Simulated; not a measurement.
# LiAg3: one candidate structure, part 2 of 3

Where does LiAg3 go from the start given, A15 type (Pm-3n, No. 223)?

DFT PBE, scalar-relativistic, plane waves, PAW. Earlier steps stand in the parts before.

### Step 3. Relaxing cell and atoms

Input file input.yaml:

```yaml
crystal:
  lattice:
    - [5.1298036976, 0.0, 0.0]
    - [0.0, 5.1298036976, 0.0]
    - [0.0, 0.0, 5.1298036976]
  atoms:
    - { symbol: Li, position: [0.0, 0.0, 0.0] }
    - { symbol: Li, position: [0.5, 0.5, 0.5] }
    - { symbol: Ag, position: [0.0, 0.5, 0.25] }
    - { symbol: Ag, position: [0.0, 0.5, 0.75] }
    - { symbol: Ag, position: [0.25, 0.0, 0.5] }
    - { symbol: Ag, position: [0.75, 0.0, 0.5] }
    - { symbol: Ag, position: [0.5, 0.75, 0.0] }
    - { symbol: Ag, position: [0.5, 0.25, 0.0] }
basis:
  ecutwfc: 420
kpoints:
  mp_grid: { grid: [8, 8, 8] }
hamiltonian:
  xc: pbe
scf:
  occupations: { method: gaussian, width: 0.1 }
output:
  forces: true
  stress: true
  eigenvalues: true
relax:
  adjacent_minimum: "off"
  f_tol: 0.01
  max_steps: 80
  cell: { stress_tol: 0.05 }
```

On the command line:

```sh
$ dft run input.yaml --threads 1 --pin off --max-ram 2560MiB --backend cpu --events-out ev --progress --plain --runs-dir out
```

Standard output:

```text
Warning: RAYON_NUM_THREADS=1 ignored (pool sized by the plan → 1); use --threads N
Engine: dft, x86_64-unknown-linux-gnu
Pseudopotentials: kind: paw
Pseudopotential: Li, paw, valence charge 3, recommended cutoff 420 eV (normal), Li.paw
Pseudopotential: Ag, paw, valence charge 19, recommended cutoff 420 eV (normal), Ag.paw
Functional definition: PBE
  parameter kappa = 0.804
  parameter beta = 0.06672455060314922
  exchange = pbe_x(kappa = kappa, mu = beta*pi^2/3)
  correlation = pbe_c(beta = beta)
Crystal: 8 atoms, lattice volume = 134.990 Å³
Basis set: ecut = 420 eV, 2601 PW (Γ), exchange–correlation on 72×72×72 points (8 copies of the dense FFT grid, shifted against one another)
Bands: 72, of which v1, the nominal top of the filled ones, is band 60 counted from 1 (59 counted from 0)
Symmetry: 48 space group operations
Space group: Pm-3n (ITA 223), of the structure as read, at distance tolerance 5.1e-5 Å
k-points: 35 of 512
Non-local potential: Li, projectors of the file, l = 0: 3, l = 1: 2, l = 2: 1
Non-local potential: Ag, projectors of the file, l = 0: 3, l = 1: 2, l = 2: 2, l = 3: 1
PAW form: soft (Blöchl's): semilocal exchange-correlation on the pseudo side does not see the compensation charge
PAW one-centre angular grid: Li, 110 points (default); XC on 64 Gauss nodes
PAW one-centre angular grid: Ag, 590 points (default); XC on 64 Gauss nodes
Initial density: superposition of atomic densities (neutral atoms: chi_scale 0, normalization atom), corrected by the library's trained network
Initial wavefunctions: pseudopotential atomic-orbital guess
Functional: x = pbe(κ = 0.804, μ = 0.2195149727645171), c = pbe(β = 0.06672455060314922)
SCF iter   1: F=—  HF=-45953.140868 eV  |F-HF|=—  |Δ(HF+E_count)|=         —  Δρ=1.23e-3  dr2=2.27e-3  ethr=1.77e-3  ⟨swp⟩=5.5  Hψ=7986  notcnv=0  defer=63
preconditioner: auto → Kerker (q_TF=auto, 2.675 Å⁻¹)  [metal: Δε(μ)=0.044 eV  Ē_g=9.489 eV  σ=0.100 eV  W_gap=0.25  n_scr=32 (ndim 8)  ℏωp=26.4 eV  f_vac=0.000  D(μ)=1.48/eV (n_scr^D=6)]
SCF iter   2: F=—  HF=-45953.143488 eV  |F-HF|=—  |Δ(HF+E_count)|=   2.62e-3  Δρ=6.87e-4  dr2=7.18e-4  ethr=1.89e-6  ⟨swp⟩=2.7  Hψ=4805  notcnv=0  defer=73
SCF iter   3: F=—  HF=-45953.143442 eV  |F-HF|=—  |Δ(HF+E_count)|=   4.60e-5  Δρ=2.91e-4  dr2=1.66e-4  ethr=5.98e-7  ⟨swp⟩=2.2  Hψ=3446  notcnv=0  defer=73
SCF iter   4: F=—  HF=-45953.143416 eV  |F-HF|=—  |Δ(HF+E_count)|=   2.58e-5  Δρ=6.81e-5  dr2=3.67e-6  ethr=1.38e-7  ⟨swp⟩=2.0  Hψ=3536  notcnv=0  defer=73
SCF iter   5: F=—  HF=-45953.143424 eV  |F-HF|=—  |Δ(HF+E_count)|=   7.85e-6  Δρ=1.61e-5  dr2=3.78e-7  ethr=3.05e-9  ⟨swp⟩=2.0  Hψ=3613  notcnv=0  defer=73
SCF iter   6: F=-45953.143424 eV  HF=-45953.143424 eV  |F-HF|=2.86e-9  |Δ(HF+E_count)|=   7.23e-8  Δρ=2.49e-6  dr2=4.60e-9  ethr=8.33e-11  ⟨swp⟩=9.7  Hψ=10706  notcnv=0
SCF 1 converged in 6 iterations: F = -45953.143424 eV  dr2 = 4.60e-9
relax step   1: F+E_penalty+E_count = -45953.14342398 eV  Δ(F+E_penalty+E_count) = +0.000e0 eV  max|allowed force component| = 2.661e-17 eV/Å  Δτ_max = 0.0000 Å  P = +3.925 GPa  Ω = 134.990 Å³  (6 SCF iters, dr2 threshold 1.00e-7 eV, accepted)
Crystal: 8 atoms, lattice volume = 147.066 Å³
Basis set: ecut = 420 eV, 2897 PW (Γ), exchange–correlation on 72×72×72 points (8 copies of the dense FFT grid, shifted against one another)
Initial density: handed on by an earlier stage of this run
Initial wavefunctions: those handed on with the density
iter 1 solved again at ethr=1.19e-4 eV; its pass at ethr=3.10e-3 eV (dr2=1.43e-1 eV) is discarded
SCF iter   1: F=—  HF=-45953.247123 eV  |F-HF|=—  |Δ(HF+E_count)|=         —  Δρ=8.04e-3  dr2=1.50e-1  ethr=1.19e-4  ⟨swp⟩=1.6  Hψ=10323  notcnv=0
preconditioner: auto → Kerker (q_TF=auto, 2.637 Å⁻¹)  [metal: Δε(μ)=0.070 eV  Ē_g=9.067 eV  σ=0.100 eV  W_gap=0.37  n_scr=32 (ndim 8)  ℏωp=25.2 eV  f_vac=0.000  D(μ)=1.71/eV (n_scr^D=6)]
SCF iter   2: F=—  HF=-45953.212058 eV  |F-HF|=—  |Δ(HF+E_count)|=   3.51e-2  Δρ=3.47e-3  dr2=3.04e-2  ethr=1.19e-4  ⟨swp⟩=2.7  Hψ=3719  notcnv=0
SCF iter   3: F=—  HF=-45953.204298 eV  |F-HF|=—  |Δ(HF+E_count)|=   7.76e-3  Δρ=1.64e-3  dr2=7.72e-3  ethr=2.53e-5  ⟨swp⟩=1.1  Hψ=2525  notcnv=0
SCF iter   4: F=—  HF=-45953.202049 eV  |F-HF|=—  |Δ(HF+E_count)|=   2.25e-3  Δρ=4.94e-4  dr2=6.46e-4  ethr=6.43e-6  ⟨swp⟩=2.1  Hψ=3600  notcnv=0
SCF iter   5: F=—  HF=-45953.201674 eV  |F-HF|=—  |Δ(HF+E_count)|=   3.76e-4  Δρ=2.13e-4  dr2=7.21e-5  ethr=5.38e-7  ⟨swp⟩=2.0  Hψ=3750  notcnv=0
SCF iter   6: F=—  HF=-45953.201665 eV  |F-HF|=—  |Δ(HF+E_count)|=   8.55e-6  Δρ=5.18e-5  dr2=4.27e-6  ethr=6.01e-8  ⟨swp⟩=2.0  Hψ=3708  notcnv=0
SCF iter   7: F=-45953.201665 eV  HF=-45953.201665 eV  |F-HF|=8.03e-9  |Δ(HF+E_count)|=   1.67e-7  Δρ=8.68e-6  dr2=1.08e-7  ethr=6.67e-10  ⟨swp⟩=6.8  Hψ=10216  notcnv=0
SCF 2 converged in 7 iterations: F = -45953.201665 eV  dr2 = 1.08e-7
relax step   2: F+E_penalty+E_count = -45953.20166525 eV  Δ(F+E_penalty+E_count) = -5.824e-2 eV  max|allowed force component| = 5.515e-17 eV/Å  Δτ_max = 0.0000 Å  P = -1.760 GPa  Ω = 147.066 Å³  energy of the carried Pulay correction = -4.089e-3 eV  (7 SCF iters, dr2 threshold 8.00e-7 eV, accepted)
Crystal: 8 atoms, lattice volume = 143.104 Å³
Basis set: ecut = 420 eV, 2801 PW (Γ), exchange–correlation on 72×72×72 points (8 copies of the dense FFT grid, shifted against one another)
iter 1 solved again at ethr=1.31e-5 eV; its pass at ethr=3.10e-3 eV (dr2=1.57e-2 eV) is discarded
SCF iter   1: F=—  HF=-45953.232364 eV  |F-HF|=—  |Δ(HF+E_count)|=         —  Δρ=2.56e-3  dr2=1.43e-2  ethr=1.31e-5  ⟨swp⟩=1.9  Hψ=10006  notcnv=0
preconditioner: auto → Kerker (q_TF=auto, 2.649 Å⁻¹)  [metal: Δε(μ)=0.031 eV  Ē_g=9.072 eV  σ=0.100 eV  W_gap=0.17  n_scr=32 (ndim 8)  ℏωp=25.6 eV  f_vac=0.000  D(μ)=1.63/eV (n_scr^D=6)]
SCF iter   2: F=—  HF=-45953.229014 eV  |F-HF|=—  |Δ(HF+E_count)|=   3.35e-3  Δρ=1.06e-3  dr2=2.71e-3  ethr=1.19e-5  ⟨swp⟩=2.8  Hψ=3768  notcnv=0
SCF iter   3: F=—  HF=-45953.228331 eV  |F-HF|=—  |Δ(HF+E_count)|=   6.83e-4  Δρ=5.10e-4  dr2=6.99e-4  ethr=2.26e-6  ⟨swp⟩=1.1  Hψ=2524  notcnv=0
SCF iter   4: F=—  HF=-45953.228045 eV  |F-HF|=—  |Δ(HF+E_count)|=   2.86e-4  Δρ=1.52e-4  dr2=5.87e-5  ethr=5.83e-7  ⟨swp⟩=2.2  Hψ=3606  notcnv=0
SCF iter   5: F=—  HF=-45953.228028 eV  |F-HF|=—  |Δ(HF+E_count)|=   1.76e-5  Δρ=6.48e-5  dr2=6.23e-6  ethr=4.90e-8  ⟨swp⟩=2.0  Hψ=3752  notcnv=0
SCF iter   6: F=-45953.228027 eV  HF=-45953.228027 eV  |F-HF|=7.66e-8  |Δ(HF+E_count)|=   6.82e-7  Δρ=1.44e-5  dr2=3.10e-7  ethr=6.67e-10  ⟨swp⟩=4.1  Hψ=9885  notcnv=0
SCF 3 converged in 6 iterations: F = -45953.228027 eV  dr2 = 3.10e-7
relax step   3: F+E_penalty+E_count = -45953.22802710 eV  Δ(F+E_penalty+E_count) = -2.636e-2 eV  max|allowed force component| = 4.463e-17 eV/Å  Δτ_max = 0.0000 Å  P = -0.222 GPa  Ω = 143.104 Å³  energy of the carried Pulay correction = -2.786e-3 eV  (6 SCF iters, dr2 threshold 8.00e-7 eV, accepted)
Crystal: 8 atoms, lattice volume = 142.549 Å³
iter 1 solved again at ethr=1.43e-7 eV; its pass at ethr=3.10e-3 eV (dr2=1.71e-4 eV) is discarded
SCF iter   1: F=—  HF=-45953.228724 eV  |F-HF|=—  |Δ(HF+E_count)|=         —  Δρ=3.57e-4  dr2=2.80e-4  ethr=1.43e-7  ⟨swp⟩=2.0  Hψ=9317  notcnv=0
preconditioner: auto → Kerker (q_TF=auto, 2.651 Å⁻¹)  [metal: Δε(μ)=0.034 eV  Ē_g=9.128 eV  σ=0.100 eV  W_gap=0.19  n_scr=32 (ndim 8)  ℏωp=25.6 eV  f_vac=0.000  D(μ)=1.62/eV (n_scr^D=6)]
SCF iter   2: F=—  HF=-45953.228674 eV  |F-HF|=—  |Δ(HF+E_count)|=   5.05e-5  Δρ=1.51e-4  dr2=5.41e-5  ethr=1.43e-7  ⟨swp⟩=2.0  Hψ=3577  notcnv=0
SCF iter   3: F=—  HF=-45953.228575 eV  |F-HF|=—  |Δ(HF+E_count)|=   9.84e-5  Δρ=7.21e-5  dr2=1.47e-5  ethr=4.51e-8  ⟨swp⟩=1.2  Hψ=2528  notcnv=0
SCF iter   4: F=—  HF=-45953.228571 eV  |F-HF|=—  |Δ(HF+E_count)|=   4.58e-6  Δρ=2.24e-5  dr2=1.26e-6  ethr=1.22e-8  ⟨swp⟩=2.1  Hψ=3603  notcnv=0
SCF iter   5: F=—  HF=-45953.228570 eV  |F-HF|=—  |Δ(HF+E_count)|=   3.79e-7  Δρ=9.79e-6  dr2=1.45e-7  ethr=1.05e-9  ⟨swp⟩=2.0  Hψ=3756  notcnv=0
SCF iter   6: F=-45953.228570 eV  HF=-45953.228570 eV  |F-HF|=2.07e-9  |Δ(HF+E_count)|=   2.16e-8  Δρ=2.11e-6  dr2=6.69e-9  ethr=1.03e-10  ⟨swp⟩=4.3  Hψ=8100  notcnv=0
SCF 4 converged in 6 iterations: F = -45953.228570 eV  dr2 = 6.69e-9
relax step   4: F+E_penalty+E_count = -45953.22857026 eV  Δ(F+E_penalty+E_count) = -5.432e-4 eV  max|allowed force component| = 7.647e-17 eV/Å  Δτ_max = 0.0000 Å  P = +0.016 GPa  Ω = 142.549 Å³  energy of the carried Pulay correction = -2.601e-3 eV  (6 SCF iters, dr2 threshold 1.23e-7 eV, accepted)
Initial wavefunctions: pseudopotential atomic-orbital guess (no wavefunctions were taken with the density)
iter 1 solved again at ethr=1.87e-8 eV; its pass at ethr=3.10e-3 eV (dr2=2.25e-5 eV) is discarded
SCF iter   1: F=—  HF=-45953.230709 eV  |F-HF|=—  |Δ(HF+E_count)|=         —  Δρ=1.67e-4  dr2=4.91e-6  ethr=1.87e-8  ⟨swp⟩=3.5  Hψ=14462  notcnv=0
preconditioner: auto → Kerker (q_TF=auto, 2.651 Å⁻¹)  [metal: Δε(μ)=0.035 eV  Ē_g=9.133 eV  σ=0.100 eV  W_gap=0.19  n_scr=32 (ndim 8)  ℏωp=25.6 eV  f_vac=0.000  D(μ)=1.62/eV (n_scr^D=6)]
SCF iter   2: F=—  HF=-45953.230712 eV  |F-HF|=—  |Δ(HF+E_count)|=   3.55e-6  Δρ=8.26e-5  dr2=1.21e-6  ethr=4.09e-9  ⟨swp⟩=2.0  Hψ=3780  notcnv=0
SCF iter   3: F=—  HF=-45953.230740 eV  |F-HF|=—  |Δ(HF+E_count)|=   2.80e-5  Δρ=2.07e-5  dr2=9.03e-8  ethr=1.01e-9  ⟨swp⟩=2.5  Hψ=4186  notcnv=0
SCF iter   4: F=—  HF=-45953.230742 eV  |F-HF|=—  |Δ(HF+E_count)|=   1.42e-6  Δρ=1.48e-6  dr2=1.87e-9  ethr=7.52e-11  ⟨swp⟩=2.0  Hψ=3694  notcnv=0
SCF iter   5: F=—  HF=-45953.230742 eV  |F-HF|=—  |Δ(HF+E_count)|=   7.01e-9  Δρ=2.89e-7  dr2=2.79e-10  ethr=1.56e-12  ⟨swp⟩=2.2  Hψ=4547  notcnv=0
SCF iter   6: F=-45953.230742 eV  HF=-45953.230742 eV  |F-HF|=5.82e-11  |Δ(HF+E_count)|=  2.18e-11  Δρ=1.15e-7  dr2=4.69e-11  ethr=1.00e-12  ⟨swp⟩=5.1  Hψ=8583  notcnv=0
SCF 5 converged in 6 iterations: F = -45953.230742 eV  dr2 = 4.69e-11
relax step   5: F+E_penalty+E_count = -45953.23074186 eV  Δ(F+E_penalty+E_count) = -2.172e-3 eV  max|allowed force component| = 3.408e-17 eV/Å  Δτ_max = 0.0000 Å  P = -0.003 GPa  Ω = 142.549 Å³  stress off target by 3.28e-3 GPa  SCF on the basis re-selected at this cell (its energy is not comparable with the rows above)  (6 SCF iters)
basis re-selected at this cell: Δ(F+E_penalty+E_count) = -2.172e-3 eV, ΔP = -0.019 GPa vs the last step (what re-selecting the basis moved, of the pressure what is left beyond the Pulay correction that the steps carried, after the strain that the cell walked since its last selection, with what the two solves' SCF thresholds leave and, on support functions, any second-order correction that the steps lacked; it is no measure of the basis error at this ecutwfc). This SCF's stress stands 3.28e-3 GPa from its target on what of the cell is left free (relax.cell.stress_tol is 5.00e-2 GPa) and its largest allowed force component is 3.41e-17 eV/Å (relax.f_tol is 1.00e-2 eV/Å): within both
SCF converged after 6 iterations
Free energy (F): -45953.230742 eV
Harris-Foulkes:  -45953.230742 eV  (|F-HF|=5.82e-11)
Internal energy: -45953.222619 eV  (E = F + TS)
E sigma→0 (E₀):  -45953.226681 eV
Entropy (-TS):   -0.008123 eV (-1.015 meV/atom)
Fermi energy:    12.566723 eV
--- Per-component energies (eV) ---
  E_band       = -2051.362118
  E_kinetic    = 3207.179417
  E_local      = -16535.645747  (includes V_loc(G=0)·N_el)
  E_nonlocal   = 412.344307
  E_hartree    = 7398.019987
  E_xc         = -1129.633904
  E_vxc        = -1435.427657  (∫ρ·V_xc dr)
  E_paw        = -23454.351218  (= ΣΔE_a)
  E_vpaw       = -2495.853738  (= ΣTr[D̂ρ^β])
  E_aug_tail   = 0.001986  (compensation charges beyond the density's cutoff)
  E_ewald      = -15851.137447
  E_smearing   = -0.008123  (= −TS)
  E_closure    = -0.000000  (closes the sum)
  Σ components = -45953.230742   (vs F -45953.230742, Δ=0.00e0)
--- Forces (eV/Å), atoms counted from 1 ---
  atom   1  Li    -0.00000000    -0.00000000    -0.00000000
  atom   2  Li    -0.00000000     0.00000000     0.00000000
  atom   3  Ag     0.00000000     0.00000000    -0.00000000
  atom   4  Ag    -0.00000000    -0.00000000    -0.00000000
  atom   5  Ag    -0.00000000    -0.00000000     0.00000000
  atom   6  Ag     0.00000000     0.00000000    -0.00000000
  atom   7  Ag    -0.00000000    -0.00000000    -0.00000000
  atom   8  Ag     0.00000000     0.00000000     0.00000000
  max |Σ_I F_I| component: 4.19e-17 eV/Å
--- Stress (GPa, compression-positive) ---
       -0.003279      -0.000000       0.000000
       -0.000000      -0.003279       0.000000
        0.000000       0.000000      -0.003279
  P = ⅓ Tr σ = -0.0033 GPa (-0.033 kbar)
--- Band table (eV; the first three rows and the last of 35) ---
  k-point 0: bands = ["-79.3148", "-79.3113", "-79.3113", "-79.2886", "-79.2886", "-79.2886", "-42.9706", "-42.9706", "-42.9576", "-42.7777", "-42.7777", "-42.7777", "-42.7471", "-42.7471", "-42.7471", "-42.7417", "-42.7417", "-42.7417", "-42.7331", "-42.7331", "-42.7331", "-42.7021", "-42.7021", "-42.7021", "-33.5278", "-33.5276", "5.8152", "6.4905", "6.4905", "6.8947", "6.9245", "6.9245", "6.9245", "7.5087", "7.5087", "7.5087", "7.6963", "7.7287", "8.1114", "8.1114", "8.1114", "8.1581", "8.1581", "8.8515", "8.8515", "8.8515", "9.0786", "9.0786", "9.0786", "9.1503", "9.1503", "9.3450", "9.3450", "9.3450", "9.3534", "9.3534", "9.3534", "12.5093", "12.5093", "12.6573", "12.6573", "12.6573", "15.4296", "17.7028", "17.7028", "18.2290", "18.2290", "18.2290", "18.7563", "18.7563", "18.7563", "19.9332"]
  k-point 1: bands = ["-79.3145", "-79.3114", "-79.3107", "-79.2895", "-79.2886", "-79.2886", "-42.9703", "-42.9660", "-42.9526", "-42.7773", "-42.7773", "-42.7765", "-42.7483", "-42.7481", "-42.7481", "-42.7414", "-42.7406", "-42.7406", "-42.7336", "-42.7336", "-42.7334", "-42.7122", "-42.7021", "-42.7021", "-33.5278", "-33.5276", "5.8922", "6.4840", "6.5629", "6.9203", "6.9357", "6.9534", "6.9534", "7.4478", "7.5400", "7.5400", "7.7181", "7.7907", "8.0601", "8.0601", "8.1077", "8.1537", "8.2069", "8.8334", "8.8419", "8.8419", "8.9669", "9.0035", "9.0035", "9.1042", "9.1200", "9.3423", "9.3423", "9.3658", "9.3825", "9.4319", "9.4319", "11.3858", "12.5566", "12.7214", "12.7214", "13.6301", "15.7043", "17.0462", "17.1287", "17.3921", "17.3921", "18.8634", "18.8926", "19.1191", "19.1191", "20.6078"]
  k-point 2: bands = ["-79.3138", "-79.3117", "-79.3085", "-79.2921", "-79.2886", "-79.2886", "-42.9695", "-42.9643", "-42.9271", "-42.7764", "-42.7764", "-42.7730", "-42.7521", "-42.7494", "-42.7494", "-42.7405", "-42.7404", "-42.7391", "-42.7391", "-42.7347", "-42.7347", "-42.7344", "-42.7022", "-42.7022", "-33.5278", "-33.5276", "6.0784", "6.4633", "6.7754", "6.9258", "7.0281", "7.0281", "7.0895", "7.3224", "7.6301", "7.6301", "7.7795", "7.9413", "7.9496", "7.9496", "8.0904", "8.1307", "8.3012", "8.6720", "8.7436", "8.7436", "8.7750", "8.8988", "8.8988", "9.0223", "9.0567", "9.3336", "9.3336", "9.4040", "9.4251", "9.5930", "9.5930", "10.2589", "12.7149", "12.8998", "12.8998", "14.1093", "16.0148", "16.3813", "16.3813", "16.4917", "16.8198", "19.1744", "19.3852", "19.3852", "19.7466", "21.3530"]
  k-point 34: bands = ["-79.3006", "-79.3006", "-79.3006", "-79.3006", "-79.3006", "-79.3006", "-42.8361", "-42.8361", "-42.8361", "-42.8361", "-42.8361", "-42.8361", "-42.7673", "-42.7673", "-42.7489", "-42.7489", "-42.7489", "-42.7489", "-42.7489", "-42.7489", "-42.7413", "-42.7413", "-42.7413", "-42.7413", "-33.5276", "-33.5276", "7.6992", "7.6992", "7.6992", "7.6992", "7.6992", "7.6992", "7.7845", "7.7845", "7.7845", "7.7845", "7.7845", "7.7845", "8.0216", "8.0216", "8.1897", "8.1897", "8.1897", "8.1897", "8.2064", "8.2064", "8.2064", "8.2064", "8.2064", "8.2064", "8.9270", "8.9270", "8.9270", "8.9270", "8.9270", "8.9270", "11.0966", "11.0966", "11.0966", "11.0966", "11.0966", "11.0966", "12.8349", "12.8349", "22.0142", "22.0142", "22.0142", "22.0142", "22.0142", "22.0142", "22.5228", "22.5228"]
--- Relaxed structure (4 steps of the walk, 4 accepted, 1 SCFs on fresh bases) ---
  F+E_penalty+E_count = -45953.23074186 eV   max|allowed force component| = 3.408e-17 eV/Å   (the final SCF, on the basis selected at the relaxed cell)
  cell:  # Å, volume = 142.5492 Å³
    - [5.223821005112867, 1.2438297557500893e-34, 1.0271626370065257e-33]
    - [5.095689644524561e-34, 5.223821005112867, 0.0]
    - [1.0271626370065257e-33, 0.0, 5.223821005112867]
  atoms:
    - { symbol: Li, position: [-6.726620913989723e-35, 1.4176744658844624e-35, -1.0803657136567795e-35] }
    - { symbol: Li, position: [0.49999999999999994, 0.49999999999999994, 0.49999999999999994] }
    - { symbol: Ag, position: [3.644889937115361e-34, 0.49999999999999994, 0.24999999999999997] }
    - { symbol: Ag, position: [4.0203292439426935e-34, 0.49999999999999994, 0.7499999999999999] }
    - { symbol: Ag, position: [0.24999999999999997, -2.3142313522403595e-34, 0.49999999999999994] }
    - { symbol: Ag, position: [0.7499999999999999, -3.4317499139685944e-35, 0.49999999999999994] }
    - { symbol: Ag, position: [0.49999999999999994, 0.7499999999999999, 8.750473427355802e-36] }
    - { symbol: Ag, position: [0.49999999999999994, 0.24999999999999997, -4.6001092151630315e-35] }
```

It took 1.7 min on 1 thread of Intel Xeon at 2.70GHz, shared host; peak memory 0.58 GiB.

Relaxation path:

| step | energy from step 1 (eV/cell) | largest force component (eV/Å) | pressure (GPa) | volume (Å³) |
| --- | --- | --- | --- | --- |
| 1 | 0.0000 | 0.0000 | 3.93 | 134.99 |
| 2 | -0.0582 | 0.0000 | -1.76 | 147.07 |
| 3 | -0.0846 | 0.0000 | -0.22 | 143.10 |
| 4 | -0.0851 | 0.0000 | 0.02 | 142.55 |
| 5 | -0.0873 | 0.0000 | 0.00 | 142.55 |

Step 1 is the start. Step 5 repeats the geometry before it on a plane-wave basis chosen anew for that cell, so its energy need not be comparable with the rows above.

|  | before | after | change |
| --- | --- | --- | --- |
| a (Å) | 5.130 | 5.224 | +1.8 % |
| b (Å) | 5.130 | 5.224 | +1.8 % |
| c (Å) | 5.130 | 5.224 | +1.8 % |
| volume (Å³/atom) | 16.87 | 17.82 | +5.6 % |
| shortest distance (Å) | 2.565 | 2.612 | +1.8 % |
| space group (0.01 Å) | Pm-3n | Pm-3n | same |

Forces and stress were held to the start's 48 operations: a distortion of lower symmetry was not tested.

(Part 2 of 3 ends here.)
